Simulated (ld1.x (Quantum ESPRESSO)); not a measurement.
# Tb: related potentials compared

Aim: generate and test one potential in full, then change a few of its settings and see what happens to hardness, ghosts and transferability.

Method: ld1.x (Quantum ESPRESSO) 7.5, BLYP, scalar-relativistic.

## (1) Settings

The settings as typed:

* element: terbium (Tb, Z = 65)
* type: norm-conserving Troullier–Martins (Kleinman–Bylander form)
* frozen core: [Kr] 4d10 4f8
* valence charge: 11
* reference configuration: 5s2 5p6 5d1 6s2 6p0
* partial waves: 5p (bound): rc 2.50 bohr; 5d (bound): rc 2.95 bohr; 5s (bound): rc 1.88 bohr
* occupied shells without a wave: 6s
* local potential: the s channel
* core correction: not asked for

An earlier all-electron run gives the scale for the radii.

All-electron outer shells of the reference configuration (BLYP, scalar-relativistic, ld1.x):

```csv
shell,level (eV),outermost node (bohr),outermost maximum (bohr)
4d,-153.56,0.26,0.55
5s,-51.04,0.64,1.18
5p,-27.65,0.69,1.33
4f,-8.72,–,0.55
6s,-4.06,1.57,3.32
5d,-2.27,0.77,1.97
6p,-1.20,1.90,4.60
```

## (2) The first potential

File Tb.in:

```
 &input
   title='Tb', zed=65., rel=1, dft='BLYP', iswitch=3,
   config='[Xe] 4f8 5d1 6s2 6p0',
   nld=3, rlderiv=3.20, eminld=-6.0, emaxld=5.0, deld=0.02
 /
 &inputp
   pseudotype=2, tm=.true., lloc=0,
   nlcc=.false.,
   file_pseudopw='Tb.UPF', file_wfcaegen='ae.wfc', file_wfcncgen='nc.wfc', file_beta='beta', file_chi='chi'
 /
3
5P  2  1   6.00   0.00  2.50  2.50  0.0
5D  3  2   1.00   0.00  2.95  2.95  0.0
5S  1  0   2.00   0.00  1.88  1.88  0.0
 &test
   configts(1)='5s2 5p6 5d1 6s2 6p0'
 /
```

Launch:

```
$ ld1.x < Tb.in > Tb.out
```

Output in Tb.out (without the banner and most projector matrices):

```text
     Program LD1 v.7.5
     --------------------------- All-electron run ----------------------------

     Tb
     scalar relativistic calculation

     atomic number is 65.00
     dft =BLYP   lsd =0 sic =0 latt =0  beta=0.20 tr2=1.0E-14
     Exchange-correlation= BLYP
                           (   1   3   1   3   0   0   0)
     mesh =1263 r(mesh) =  99.54529 a.u. xmin = -7.00 dx = 0.01250
     1 Ry =  13.60569312 eV, c = 137.03599908

     n l     nl                  e(Ry)          e(Ha)          e(eV)
     1 0     1S 1( 2.00)     -3812.7120     -1906.3560    -51874.5893
     2 0     2S 1( 2.00)      -632.4442      -316.2221     -8604.8413
     2 1     2P 1( 6.00)      -562.0221      -281.0110     -7646.7001
     3 0     3S 1( 2.00)      -140.6959       -70.3479     -1914.2652
     3 1     3P 1( 6.00)      -118.9848       -59.4924     -1618.8703
     4 0     4S 1( 2.00)       -28.2651       -14.1326      -384.5668
     4 1     4P 1( 6.00)       -21.1079       -10.5539      -287.1875
     3 2     3D 1(10.00)       -90.6991       -45.3496     -1234.0242
     5 0     5S 1( 2.00)        -3.7514        -1.8757       -51.0408
     5 1     5P 1( 6.00)        -2.0319        -1.0160       -27.6460
     4 2     4D 1(10.00)       -11.2867        -5.6434      -153.5640
     4 3     4F 1( 8.00)        -0.6409        -0.3204        -8.7193
     5 2     5D 1( 1.00)        -0.1672        -0.0836        -2.2744
     6 0     6S 1( 2.00)        -0.2981        -0.1490        -4.0554
     6 1     6P 1( 0.00)        -0.0879        -0.0439        -1.1957

     final scf error:  6.4E-15 reached in  35 iterations

     Etot =  -23419.259405 Ry,  -11709.629702 Ha, -318635.256626 eV

     Ekin =   25209.736706 Ry,   12604.868353 Ha,  342995.941331 eV
     Encl =  -57205.017705 Ry,  -28602.508852 Ha, -778313.915986 eV
     Eh   =    9088.687538 Ry,    4544.343769 Ha,  123657.893527 eV
     Exc  =    -512.665943 Ry,    -256.332972 Ha,   -6975.175497 eV

     normalization and overlap integrals

     s(1S/1S) =  1.000000  <r> =   0.0215  <r2> =    0.0006  r(max) =   0.0136
     s(2S/2S) =  1.000000  <r> =   0.0915  <r2> =    0.0099  r(max) =   0.0772
     s(2P/2P) =  1.000000  <r> =   0.0809  <r2> =    0.0080  r(max) =   0.0632
     s(3S/3S) =  1.000000  <r> =   0.2394  <r2> =    0.0655  r(max) =   0.2205
     s(3P/3P) =  1.000000  <r> =   0.2381  <r2> =    0.0657  r(max) =   0.2150
     s(4S/4S) =  1.000000  <r> =   0.5408  <r2> =    0.3301  r(max) =   0.5031
     s(4P/4P) =  1.000000  <r> =   0.5727  <r2> =    0.3730  r(max) =   0.5289
     s(3D/3D) =  1.000000  <r> =   0.2165  <r2> =    0.0551  r(max) =   0.1761
     s(5S/5S) =  1.000000  <r> =   1.3065  <r2> =    1.9213  r(max) =   1.1772
     s(5P/5P) =  1.000000  <r> =   1.5361  <r2> =    2.6852  r(max) =   1.3339
     s(4D/4D) =  1.000000  <r> =   0.6214  <r2> =    0.4480  r(max) =   0.5491
     s(4F/4F) =  1.000000  <r> =   0.8415  <r2> =    0.9363  r(max) =   0.5491
     s(5D/5D) =  1.000000  <r> =   2.8554  <r2> =   10.1946  r(max) =   1.9652
     s(6S/6S) =  1.000000  <r> =   3.9314  <r2> =   17.6349  r(max) =   3.3222
     s(6P/6P) =  1.000000  <r> =   5.7637  <r2> =   38.7432  r(max) =   4.5980

     ------------------------ End of All-electron run ------------------------

     --------------------- Generating NC pseudopotential ---------------------

      Generating local pot.: lloc=0, matching radius rcloc =   1.8800

      Wfc   5P  rcut= 2.523  Using Troullier-Martins method

      Wfc   5D  rcut= 2.932  Using Troullier-Martins method

     ------------------- End of pseudopotential generation -------------------

     [... the all-electron block is printed once more ...]


     Computing logarithmic derivative in   3.22000

       Warning: n=2, l=1 expected 0 nodes, found 1
       Setting wfc to zero for this iteration
       (This warning will only be printed once per wavefunction)

     Message from routine run_pseudo:
     Warning: convergence not achieved
     Computing logarithmic derivative in   3.22000
     Computing the partial wave expansion
       no projector for channel:   0
     R is outside the sphere for l=    1 j= 0.00
     R is outside the sphere for l=    2 j= 0.00

     ---------------------- Testing the pseudopotential ----------------------

     Tb
     scalar relativistic calculation

     atomic number is 65.00   valence charge is 11.00
     dft =BLYP   lsd =0 sic =0 latt =0  beta=0.20 tr2=1.0E-14
     mesh =1263 r(mesh) =  99.54529 xmin = -7.00 dx = 0.01250

     n l     nl             e AE (Ry)        e PS (Ry)    De AE-PS (Ry)
     1 0     5S   1( 2.00)       -3.75143       -3.75143        0.00000
     2 1     5P   1( 6.00)       -2.03194       -2.03194        0.00000
     3 2     5D   1( 1.00)       -0.16717       -0.16717        0.00000
     2 0     6S   1( 2.00)       -0.29807       -0.33634        0.03828  !
     3 1     6P   1( 0.00)       -0.08788       -0.08962        0.00174

     eps = 3.4E-10  iter =201

     Etot =  -23419.259405 Ry,  -11709.629702 Ha, -318635.256626 eV
     Etotps =   -76.186405 Ry,     -38.093203 Ha,   -1036.568853 eV

     Ekin =      20.411021 Ry,      10.205511 Ha,     277.706095 eV
     Encl =    -146.342288 Ry,     -73.171144 Ha,   -1991.088267 eV
     Ehrt =      58.417515 Ry,      29.208757 Ha,     794.810780 eV
     Ecxc =      -9.365906 Ry,      -4.682953 Ha,    -127.429648 eV
     Epseu=       0.693253 Ry,       0.346627 Ha,       9.432188 eV

     ---------------------- End of pseudopotential test ----------------------
```

Run time: 5.3 s. Hardware: 1 thread, shared host. (Generation and the later configuration tests together.)

Partial waves on a coarse radial grid (AE all-electron, PS pseudo):

```
r (bohr)    5p AE   5p PS    5d AE   5d PS
   0.148   0.2877  0.0283   0.1641  0.0017
   0.295  -0.1044  0.1087  -0.0861  0.0127
   0.443  -0.4775  0.2317  -0.2532  0.0408
   0.590  -0.2684  0.3795  -0.1998  0.0892
   0.738   0.1510  0.5346  -0.0419  0.1578
   0.885   0.5217  0.6756   0.1314  0.2405
   1.033   0.7706  0.7875   0.2843  0.3301
   1.180   0.8980  0.8582   0.4038  0.4162
   1.328   0.9339  0.8849   0.4917  0.4917
   1.475   0.9081  0.8705   0.5514  0.5504
   1.623   0.8451  0.8228   0.5890  0.5908
   1.770   0.7640  0.7533   0.6093  0.6135
   1.918   0.6756  0.6717   0.6168  0.6216
   2.065   0.5888  0.5877   0.6148  0.6188
   2.213   0.5066  0.5065   0.6060  0.6085
   2.360   0.4324  0.4324   0.5925  0.5937
   2.508   0.3661  0.3661   0.5755  0.5759
   2.655   0.3085  0.3085   0.5565  0.5566
   2.802   0.2588  0.2588   0.5361  0.5361
   2.950   0.2161  0.2161   0.5147  0.5147
   3.098   0.1798  0.1798   0.4930  0.4930
   3.245   0.1494  0.1494   0.4714  0.4714
   3.393   0.1237  0.1237   0.4499  0.4499
   3.540   0.1023  0.1023   0.4288  0.4288
   3.688   0.0845  0.0845   0.4081  0.4081
   3.835   0.0697  0.0697   0.3881  0.3881
```

## (3) Testing the new file in other configurations

File Tb.test.in:

```
 &input
   title='Tb', zed=65., rel=1, dft='BLYP', iswitch=2,
   config='[Xe] 4f8 5d1 6s2 6p0'
 /
 &test
   file_pseudo='Tb.UPF', nconf=8,
   configts(1)='5s2 5p6 5d1 6s2 6p0',
   configts(2)='5s2 5p6 5d1 6s1 6p0',
   configts(3)='5s2 5p6 5d1 6s0 6p0',
   configts(4)='5s2 5p6 5d0 6s0 6p0',
   configts(5)='5s2 5p6 5d2 6s0 6p0',
   configts(6)='5s2 5p6 5d1 6s1 6p1',
   configts(7)='5s1 5p6 5d1 6s2 6p0',
   configts(8)='5s2 5p6 5d0 6s2 6p1'
 /
```

Launch:

```
$ ld1.x < Tb.test.in > Tb.test.out
```

Tb.test.out, the pseudopotential blocks, each with the warnings that came before it:

```text
     Warning: convergence not achieved
     Warning: n=2, l=1 expected 0 nodes, found 1
     ---------------------- Testing the pseudopotential ----------------------

     Tb
     scalar relativistic calculation

     atomic number is 65.00   valence charge is 11.00
     dft =BLYP   lsd =0 sic =0 latt =0  beta=0.20 tr2=1.0E-14
     mesh =1263 r(mesh) =  99.54529 xmin = -7.00 dx = 0.01250

     n l     nl             e AE (Ry)        e PS (Ry)    De AE-PS (Ry)
     1 0     5S   1( 2.00)       -3.75143       -3.75143        0.00000
     2 1     5P   1( 6.00)       -2.03194       -2.03194        0.00000
     3 2     5D   1( 1.00)       -0.16717       -0.16717        0.00000
     2 0     6S   1( 2.00)       -0.29807       -0.33634        0.03828  !
     3 1     6P   1( 0.00)       -0.08788       -0.08962        0.00174

     eps = 1.2E-09  iter =201

     Etot =  -23419.259405 Ry,  -11709.629702 Ha, -318635.256626 eV
     Etotps =   -76.186405 Ry,     -38.093203 Ha,   -1036.568853 eV

     Ekin =      20.411021 Ry,      10.205511 Ha,     277.706094 eV
     Encl =    -146.342288 Ry,     -73.171144 Ha,   -1991.088267 eV
     Ehrt =      58.417515 Ry,      29.208757 Ha,     794.810780 eV
     Ecxc =      -9.365906 Ry,      -4.682953 Ha,    -127.429648 eV
     Epseu=       0.693253 Ry,       0.346627 Ha,       9.432188 eV

     ---------------------- End of pseudopotential test ----------------------

     Warning: convergence not achieved
     ---------------------- Testing the pseudopotential ----------------------

     Tb
     scalar relativistic calculation

     atomic number is 65.00   valence charge is 11.00
     dft =BLYP   lsd =0 sic =0 latt =0  beta=0.20 tr2=1.0E-14
     mesh =1263 r(mesh) =  99.54529 xmin = -7.00 dx = 0.01250

     n l     nl             e AE (Ry)        e PS (Ry)    De AE-PS (Ry)
     1 0     5S   1( 2.00)       -4.22570       -4.26297        0.03727  !
     2 1     5P   1( 6.00)       -2.50503       -2.53922        0.03419  !
     3 2     5D   1( 1.00)       -0.60715       -0.62954        0.02239  !
     2 0     6S   1( 1.00)       -0.69226       -0.75688        0.06463  !
     3 1     6P   1( 0.00)       -0.42314       -0.43582        0.01268  !

     eps = 1.0E-08  iter =201

     Etot =  -23418.769105 Ry,  -11709.384553 Ha, -318628.585761 eV
     Etotps =   -75.645153 Ry,     -37.822576 Ha,   -1029.204736 eV
     dEtot_ae =       0.490300 Ry
     dEtot_ps =       0.541253 Ry,   Delta E=      -0.050953 Ry

     Ekin =      20.286297 Ry,      10.143148 Ha,     276.009131 eV
     Encl =    -140.775842 Ry,     -70.387921 Ha,   -1915.352906 eV
     Ehrt =      53.170421 Ry,      26.585211 Ha,     723.420431 eV
     Ecxc =      -9.047324 Ry,      -4.523662 Ha,    -123.095117 eV
     Epseu=       0.721295 Ry,       0.360648 Ha,       9.813725 eV

     ---------------------- End of pseudopotential test ----------------------

     Warning: convergence not achieved
     ---------------------- Testing the pseudopotential ----------------------

     Tb
     scalar relativistic calculation

     atomic number is 65.00   valence charge is 11.00
     dft =BLYP   lsd =0 sic =0 latt =0  beta=0.20 tr2=1.0E-14
     mesh =1263 r(mesh) =  99.54529 xmin = -7.00 dx = 0.01250

     n l     nl             e AE (Ry)        e PS (Ry)    De AE-PS (Ry)
     1 0     5S   1( 2.00)       -4.78180       -4.87073        0.08893  !
     2 1     5P   1( 6.00)       -3.05716       -3.13764        0.08048  !
     3 2     5D   1( 1.00)       -1.11540       -1.16859        0.05319  !
     2 0     6S   1( 0.00)       -1.13329       -1.23391        0.10062  !
     3 1     6P   1( 0.00)       -0.80646       -0.83666        0.03020  !

     eps = 2.6E-09  iter =201

     Etot =  -23417.859795 Ry,  -11708.929897 Ha, -318616.213966 eV
     Etotps =   -74.654000 Ry,     -37.327000 Ha,   -1015.719408 eV
     dEtot_ae =       1.399610 Ry
     dEtot_ps =       1.532406 Ry,   Delta E=      -0.132796 Ry

     Ekin =      19.936354 Ry,       9.968177 Ha,     271.247912 eV
     Encl =    -134.148816 Ry,     -67.074408 Ha,   -1825.187624 eV
     Ehrt =      47.489806 Ry,      23.744903 Ha,     646.131721 eV
     Ecxc =      -8.680882 Ry,      -4.340441 Ha,    -118.109420 eV
     Epseu=       0.749539 Ry,       0.374770 Ha,      10.198003 eV

     ---------------------- End of pseudopotential test ----------------------

     Warning: convergence not achieved
     ---------------------- Testing the pseudopotential ----------------------

     Tb
     scalar relativistic calculation

     atomic number is 65.00   valence charge is 11.00
     dft =BLYP   lsd =0 sic =0 latt =0  beta=0.20 tr2=1.0E-14
     mesh =1263 r(mesh) =  99.54529 xmin = -7.00 dx = 0.01250

     n l     nl             e AE (Ry)        e PS (Ry)    De AE-PS (Ry)
     1 0     5S   1( 2.00)       -5.60857       -5.72101        0.11244  !
     2 1     5P   1( 6.00)       -3.86293       -3.96374        0.10081  !
     3 2     5D   1( 0.00)       -1.82305       -1.89025        0.06719  !
     2 0     6S   1( 0.00)       -1.70503       -1.84626        0.14123  !
     3 1     6P   1( 0.00)       -1.30153       -1.34358        0.04206  !

     eps = 9.1E-10  iter =201

     Etot =  -23416.398524 Ry,  -11708.199262 Ha, -318596.332369 eV
     Etotps =   -73.132051 Ry,     -36.566025 Ha,    -995.012238 eV
     dEtot_ae =       2.860880 Ry
     dEtot_ps =       3.054355 Ry,   Delta E=      -0.193475 Ry

     Ekin =      18.202007 Ry,       9.101003 Ha,     247.650919 eV
     Encl =    -124.169125 Ry,     -62.084562 Ha,   -1689.407004 eV
     Ehrt =      40.281611 Ry,      20.140805 Ha,     548.059236 eV
     Ecxc =      -7.999857 Ry,      -3.999928 Ha,    -108.843596 eV
     Epseu=       0.553313 Ry,       0.276657 Ha,       7.528208 eV

     ---------------------- End of pseudopotential test ----------------------

     Warning: convergence not achieved
     ---------------------- Testing the pseudopotential ----------------------

     Tb
     scalar relativistic calculation

     atomic number is 65.00   valence charge is 11.00
     dft =BLYP   lsd =0 sic =0 latt =0  beta=0.20 tr2=1.0E-14
     mesh =1263 r(mesh) =  99.54529 xmin = -7.00 dx = 0.01250

     n l     nl             e AE (Ry)        e PS (Ry)    De AE-PS (Ry)
     1 0     5S   1( 2.00)       -4.08314       -4.14665        0.06351  !
     2 1     5P   1( 6.00)       -2.37122       -2.42914        0.05792  !
     3 2     5D   1( 2.00)       -0.51851       -0.55467        0.03615  !
     2 0     6S   1( 0.00)       -0.63912       -0.70706        0.06795  !
     3 1     6P   1( 0.00)       -0.38769       -0.40593        0.01824  !

     eps = 3.1E-09  iter =201

     Etot =  -23418.665621 Ry,  -11709.332810 Ha, -318627.177788 eV
     Etotps =   -75.504883 Ry,     -37.752442 Ha,   -1027.296270 eV
     dEtot_ae =       0.593784 Ry
     dEtot_ps =       0.681522 Ry,   Delta E=      -0.087739 Ry

     Ekin =      21.078251 Ry,      10.539125 Ha,     286.784211 eV
     Encl =    -142.473450 Ry,     -71.236725 Ha,   -1938.450044 eV
     Ehrt =      54.258144 Ry,      27.129072 Ha,     738.219658 eV
     Ecxc =      -9.228999 Ry,      -4.614500 Ha,    -125.566935 eV
     Epseu=       0.861172 Ry,       0.430586 Ha,      11.716841 eV

     ---------------------- End of pseudopotential test ----------------------

     Warning: convergence not achieved
     ---------------------- Testing the pseudopotential ----------------------

     Tb
     scalar relativistic calculation

     atomic number is 65.00   valence charge is 11.00
     dft =BLYP   lsd =0 sic =0 latt =0  beta=0.20 tr2=1.0E-14
     mesh =1263 r(mesh) =  99.54529 xmin = -7.00 dx = 0.01250

     n l     nl             e AE (Ry)        e PS (Ry)    De AE-PS (Ry)
     1 0     5S   1( 2.00)       -3.84942       -3.87763        0.02821  !
     2 1     5P   1( 6.00)       -2.12895       -2.15423        0.02528  !
     3 2     5D   1( 1.00)       -0.24553       -0.26018        0.01465  !
     2 0     6S   1( 1.00)       -0.35648       -0.40866        0.05218  !
     3 1     6P   1( 1.00)       -0.12922       -0.13712        0.00791  !

     eps = 3.3E-10  iter =201

     Etot =  -23419.040725 Ry,  -11709.520362 Ha, -318632.281337 eV
     Etotps =   -75.927357 Ry,     -37.963678 Ha,   -1033.044314 eV
     dEtot_ae =       0.218680 Ry
     dEtot_ps =       0.259049 Ry,   Delta E=      -0.040369 Ry

     Ekin =      20.481773 Ry,      10.240886 Ha,     278.668713 eV
     Encl =    -145.033798 Ry,     -72.516899 Ha,   -1973.285349 eV
     Ehrt =      57.172522 Ry,      28.586261 Ha,     777.871795 eV
     Ecxc =      -9.258094 Ry,      -4.629047 Ha,    -125.962780 eV
     Epseu=       0.710240 Ry,       0.355120 Ha,       9.663307 eV

     ---------------------- End of pseudopotential test ----------------------

     Warning: convergence not achieved
     ---------------------- Testing the pseudopotential ----------------------

     Tb
     scalar relativistic calculation

     atomic number is 65.00   valence charge is 11.00
     dft =BLYP   lsd =0 sic =0 latt =0  beta=0.20 tr2=1.0E-14
     mesh =1263 r(mesh) =  99.54529 xmin = -7.00 dx = 0.01250

     n l     nl             e AE (Ry)        e PS (Ry)    De AE-PS (Ry)
     1 0     5S   1( 1.00)       -4.61717       -4.64066        0.02349  !
     2 1     5P   1( 6.00)       -2.85091       -2.86769        0.01678  !
     3 2     5D   1( 1.00)       -0.81255       -0.81190       -0.00066
     2 0     6S   1( 2.00)       -0.78936       -0.86657        0.07721  !
     3 1     6P   1( 0.00)       -0.48156       -0.48756        0.00600  !

     eps = 1.9E-10  iter =201

     Etot =  -23415.091062 Ry,  -11707.545531 Ha, -318578.543438 eV
     Etotps =   -72.003090 Ry,     -36.001545 Ha,    -979.651940 eV
     dEtot_ae =       4.168342 Ry
     dEtot_ps =       4.183316 Ry,   Delta E=      -0.014974 Ry

     Ekin =      21.203050 Ry,      10.601525 Ha,     288.482197 eV
     Encl =    -135.556000 Ry,     -67.778000 Ha,   -1844.333343 eV
     Ehrt =      50.123058 Ry,      25.061529 Ha,     681.958940 eV
     Ecxc =      -8.518070 Ry,      -4.259035 Ha,    -115.894247 eV
     Epseu=       0.744873 Ry,       0.372436 Ha,      10.134513 eV

     ---------------------- End of pseudopotential test ----------------------

     Warning: convergence not achieved
     ---------------------- Testing the pseudopotential ----------------------

     Tb
     scalar relativistic calculation

     atomic number is 65.00   valence charge is 11.00
     dft =BLYP   lsd =0 sic =0 latt =0  beta=0.20 tr2=1.0E-14
     mesh =1263 r(mesh) =  99.54529 xmin = -7.00 dx = 0.01250

     n l     nl             e AE (Ry)        e PS (Ry)    De AE-PS (Ry)
     1 0     5S   1( 2.00)       -3.99011       -3.98596       -0.00415
     2 1     5P   1( 6.00)       -2.25934       -2.25568       -0.00366
     3 2     5D   1( 0.00)       -0.32588       -0.32392       -0.00196
     2 0     6S   1( 2.00)       -0.39581       -0.44551        0.04969  !
     3 1     6P   1( 1.00)       -0.14656       -0.15073        0.00416

     eps = 2.7E-10  iter =201

     Etot =  -23419.131902 Ry,  -11709.565951 Ha, -318633.521867 eV
     Etotps =   -76.062822 Ry,     -38.031411 Ha,   -1034.887414 eV
     dEtot_ae =       0.127502 Ry
     dEtot_ps =       0.123583 Ry,   Delta E=       0.003919 Ry

     Ekin =      19.657185 Ry,       9.828593 Ha,     267.449630 eV
     Encl =    -143.372462 Ry,     -71.686231 Ha,   -1950.681727 eV
     Ehrt =      56.198572 Ry,      28.099286 Ha,     764.620526 eV
     Ecxc =      -9.100461 Ry,      -4.550230 Ha,    -123.818079 eV
     Epseu=       0.554344 Ry,       0.277172 Ha,       7.542236 eV

     ---------------------- End of pseudopotential test ----------------------
```

The tests as a table, with energies relative to 5s2 5p6 5d1 6s2 6p0. A star marks tests that logged a warning.

```csv
valence configuration,charge,ΔE all-electron (eV),error AE − PS (meV)
5s2 5p6 5d1 6s1 6p0 *,+1,6.671,-693
5s2 5p6 5d1 6s0 6p0 *,+2,19.043,-1807
5s2 5p6 5d0 6s0 6p0 *,+3,38.924,-2632
5s2 5p6 5d2 6s0 6p0 *,+1,8.079,-1194
5s2 5p6 5d1 6s1 6p1 *,0,2.975,-549
5s1 5p6 5d1 6s2 6p0 *,+1,56.713,-204
5s2 5p6 5d0 6s2 6p1 *,0,1.735,+53
```

## (4) Scattering by logarithmic derivatives

Taken from the files of the generation run. The phase is arctan(r·u′/u) with u = r·R, unwrapped, with energies in Ry. A pole is an energy at which the radial function vanishes at the test radius. The pseudo phase is shifted by a multiple of π to meet the all-electron one at the reference energy. Levels narrower than the energy grid can be missing from the poles. The last column is the largest difference on the grid between −1 and +1 Ry.

| channel | radius (bohr) | reference (Ry) | poles AE | poles PS | window around the reference with phases within 0.05 rad (Ry) | largest difference near zero (rad) |
| --- | --- | --- | --- | --- | --- | --- |
| s | 3.22 | -3.75 | -3.73, 1.50 | -3.73, 1.05 | below -0.8 | 0.390 |
| p | 3.22 | -2.03 | -1.97, 2.62 | -1.97, 2.54 | below 0.3 | 0.086 |
| d | 3.22 | -0.17 | 0.33, 4.65 | 0.33, 4.64 | the whole range | 0.000 |

Phases (rad) along the scan:

```
E (Ry)    s AE    s PS    p AE    p PS
 -6.00   1.434   1.434   1.437   1.437
 -5.48   1.426   1.426   1.430   1.430
 -4.96   1.416   1.416   1.421   1.421
 -4.44   1.403   1.403   1.411   1.411
 -3.92   1.365   1.365   1.398   1.398
 -3.40  -1.746  -1.746   1.380   1.380
 -2.88  -1.775  -1.776   1.351   1.351
 -2.36  -1.808  -1.809   1.265   1.264
 -1.84  -1.856  -1.859  -1.693  -1.693
 -1.32  -1.944  -1.954  -1.810  -1.811
 -0.80  -2.158  -2.211  -1.897  -1.899
 -0.28  -3.064  -3.454  -2.057  -2.065
  0.24  -4.278  -4.432  -2.566  -2.612
  0.76  -4.567  -4.650  -3.925  -3.984
  1.28  -4.680  -4.753  -4.436  -4.457
  1.80  -4.749  -4.840  -4.597  -4.609
  2.32  -4.807  -4.960  -4.678  -4.687
  2.84  -4.873  -5.295  -4.734  -4.742
  3.36  -4.976  -6.930  -4.782  -4.791
  3.88  -5.224  -7.573  -4.835  -4.846
  4.40  -6.319  -7.722  -4.909  -4.925
  4.92  -7.388  -7.792  -5.058  -5.085
```

(Continued in part 2 of 2.)
